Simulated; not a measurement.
# Zn2C: one candidate of a structure search, part 4 of 4

Aim: relax a trial structure of Zn2C and see where it ends.

DFT PBE, scalar-relativistic, plane waves, PAW. The steps go on from the part before.

## 9. What went wrong

The run ended at the input check. It says: «inconsistent input (hamiltonian.hubbard.sites[].l, hamiltonian.hubbard.sites[].shell): the file of Zn doesn't list 4f, and it can't be added: PBE doesn't bind the shell 4f of the free atom, whose level lies at +1.11 eV ...»

The suspect setting: hamiltonian.hubbard.sites is [{species: Zn, l: f, u_eff: 4.0}]. The Hubbard term names a species or shell that the system's potentials don't have.

Remedy: delete hamiltonian.hubbard.sites.

## 10. Results

The summary covers parts 1 to 4. Changes of volume or cell count from the first structure of part 1.

```
                              quantity                                                                      value
symmetry at the end (tolerance 0.05 Å)                                                space group P-4m2 (No. 115)
                     conventional cell  a = 3.758 Å, b = 3.758 Å, c = 4.738 Å, α = 90.00°, β = 90.00°, γ = 90.00°
                                volume                                                              22.30 Å³/atom
              energy over the elements                                                              +0.83 eV/atom
                       gap on the mesh                                                               none (metal)
```

**Reading.** The space group P-4m2 (No. 115) is kept, and the volume per atom shrinks by 32.1 % from the first guess. With a positive formation energy it can't be a ground state. No finished test with a distortion of lower symmetry is shown, so the end may be a saddle point. Layers here are held mostly by dispersion, which this level lacks, so their spacing and the stiffness across them are unreliable there. Other magnetic orders were not searched.

Timing: 6 of the runs behind this (inputs of 3 atoms) took 4.5 s to 5.3 min of wall time each (median 79 s), on one thread of Intel Xeon at 2.5 GHz (Skylake/Cascade Lake). Among them: PBE single point (2 runs), 4.5 to 14 s each; PBE cell relaxation (3 runs), 2.2 to 5.3 min each. Launch command: `dft run input.yaml --threads 1 --pin off --max-ram 2560MiB --backend cpu --events-out ev --progress --plain --runs-dir out`. This isn't a like-for-like benchmark. The hosts were shared, and the program was a development build.
